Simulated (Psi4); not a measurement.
# MP3/6-31G(d,p) (Cartesian functions) run of CHBrO (formyl bromide)

What is the energy difference between two shapes of CHBrO (formyl bromide) at MP3/6-31G** (Cartesian functions)? 

The results are computed with Psi4 1.11.

## 1. Starting point

CHBrO: 4 atoms, total charge 0, spin state singlet. SMILES: `O=CBr`. The shape is that of a GFN2-xTB optimisation.

Bond lengths: O1–C2 1.175 Å, C2–Br3 1.930 Å, C2–H4 1.094 Å. Angles: O1–C2–Br3 122.5°, O1–C2–H4 127.6°, Br3–C2–H4 109.9°.

## 2. Energy and gradient at MP3/6-31G(d,p) (Cartesian functions)

Contents of chbro.dat:

```
memory 1.6 GB

molecule {
  0 1
  O
  C 1 r2
  Br 2 r3 1 a3
  H 2 r4 1 a4 3 d4

  r2 = 1.175167
  r3 = 1.929965
  a3 = 122.49513
  r4 = 1.093855
  a4 = 127.64584
  d4 = 179.97338
}

set {
  basis    6-31G**
  mp_type  conv
  scf_type pk
}

E, wfn = gradient("mp3", return_wfn=True)
print_variables()
```

Launch:

```
$ psi4 chbro.dat chbro.out -n 1
```

chbro.out:

```text
Psi4 1.11 release

gradient() will perform analytic gradient computation.

   => Loading Basis Set <=

    Name: 6-31G**
    Role: ORBITAL
    Keyword: BASIS

         ---------------------------------------------------------
                                   SCF
                              RHF Reference
                        1 Threads,   1525 MiB Core
         ---------------------------------------------------------

  ==> Geometry <==

    Molecular point group: c1
    Full point group: C1

    Geometry (in Angstrom), charge = 0, multiplicity = 1:

       Center              X                  Y                   Z               Mass
    ------------   -----------------  -----------------  -----------------  -----------------
         O           -0.000003757857     1.182259334097    -1.765428167377    15.994914619570
         C           -0.000003757857     1.182259334097    -0.590261167377    12.000000000000
         BR          -0.000003757857    -0.445544771587     0.446569915656    78.918337600000
         H            0.000398645260     2.048374983537     0.077842328266     1.007825032230

  Running in c1 symmetry.

[... 78 lines left out ...]
   @RHF iter   1: -2685.12503875908669   -2.02149e+00   1.89251e-02 ADIIS/DIIS
[... 4 lines left out ...]
   @RHF iter   6: -2685.40434050653812   -1.12151e-04   4.97833e-05 DIIS
[... 4 lines left out ...]
   @RHF iter  11: -2685.40436716445265   -5.38876e-10   4.54247e-08 DIIS
[... 4 lines left out ...]
   @RHF iter  16: -2685.40436716446538    1.36424e-12   4.67372e-11 DIIS
[... 35 lines left out ...]
    One-Electron Energy =               -4025.7650216520742106
[... 18 lines left out ...]
 Dipole Z            :          4.3499466           -3.6985776            0.6513690
[... 87 lines left out ...]
  LS_THC_WEIGHTS_TOLERANCE      => (empty)
[... 54 lines left out ...]
  R_CONVERGENCE                 => (empty)
[... 49 lines left out ...]
	SOS-PI-MP2 Total Energy (a.u.)     : -2686.03221763165357
[... 69 lines left out ...]
  "HF TOTAL ENERGY"                        =>   -2685.404367164465
[... 27 lines left out ...]
  "SCS(N)-MP2 TOTAL ENERGY"                =>   -2685.736577409033
[... 9 lines left out ...]
  "SOS-PI-MP2 TOTAL ENERGY"                =>   -2686.032217631654
[... 2 lines left out ...]
  Array Variable Map:
  ----------------------------------------------------------------------------
  "CURRENT DIPOLE"                         =>       0.000097203373 ... 0.651368999577 1 by 3
  "CURRENT GRADIENT"                       =>       0.000016423326 ... 0.002810886870 4 by 3
  "MP3 TOTAL GRADIENT"                     =>       0.000016423326 ... 0.002810886870 4 by 3
  "SCF DIPOLE"                             =>       0.000097203373 ... 0.651368999577 1 by 3
  "SCF TOTAL ENERGIES"                     =>   -2683.103549767362 ... -2685.404367164465 1 by 17

    Psi4 run time: 0:00:11.44
```

It took 13 s on 1 thread of Intel Xeon Platinum 8259CL at 2.50GHz (Skylake/Cascade Lake), shared host; peak memory 0.43 GiB.

## 3. The distorted shape

Contents of job.in:

```
memory 1600 MB

molecule {
  O     -0.468756     1.213133     0.153863
  C     -0.196740     0.104345    -0.107768
  Br     1.354767    -0.740277     0.776264
  H     -0.677216    -0.609754    -0.764273
}

set globals {
  basis    6-31G**
  mp_type  conv
  scf_type pk
}

e, wfn = gradient('mp3', return_wfn=True)
print_variables()
```

Launch:

```
$ psi4 -i job.in -o job.out -n 1
```

job.out (excerpt; [...] marks lines left out):

```text
[...]
  Running in c1 symmetry.
[...]
   @RHF iter   2: -2685.29310491711931   -1.75345e-01   1.14136e-02 DIIS/ADIIS
[...]
   @RHF iter  17: -2685.40317510791419    0.00000e+00   8.11583e-11 DIIS
[...]
	SOS-PI-MP2 Total Energy (a.u.)     : -2686.03123162655720
[...]
```

It took 14 s on 1 thread of Intel Xeon Platinum 8259CL at 2.50GHz (Skylake/Cascade Lake), shared host; peak memory 0.43 GiB.

## 4. Outcome

At MP3/6-31G** (Cartesian functions):

```
                                              quantity           value
                             first shape: total energy  -2686.02564 Eh
      first shape: HOMO energy (Hartree–Fock orbitals)       -11.84 eV
      first shape: LUMO energy (Hartree–Fock orbitals)         3.11 eV
    first shape: HOMO–LUMO gap (Hartree–Fock orbitals)        14.95 eV
                       first shape: correlation energy      -621.3 mEh
                 first shape: largest force on an atom      1.020 eV/Å
                         distorted shape: total energy  -2686.02440 Eh
  distorted shape: HOMO energy (Hartree–Fock orbitals)       -11.67 eV
  distorted shape: LUMO energy (Hartree–Fock orbitals)         3.02 eV
distorted shape: HOMO–LUMO gap (Hartree–Fock orbitals)        14.69 eV
                   distorted shape: correlation energy      -621.2 mEh
             distorted shape: largest force on an atom      1.618 eV/Å
                energy change with the atoms displaced        0.034 eV
```

In words: With the atoms displaced the energy rises by 0.03 eV (0.8 kcal/mol). The first shape isn't relaxed at this level, so the change isn't measured from a minimum. The largest force (first shape) is 1.02 eV/Å: the shape isn't a stationary point for this species at this level.
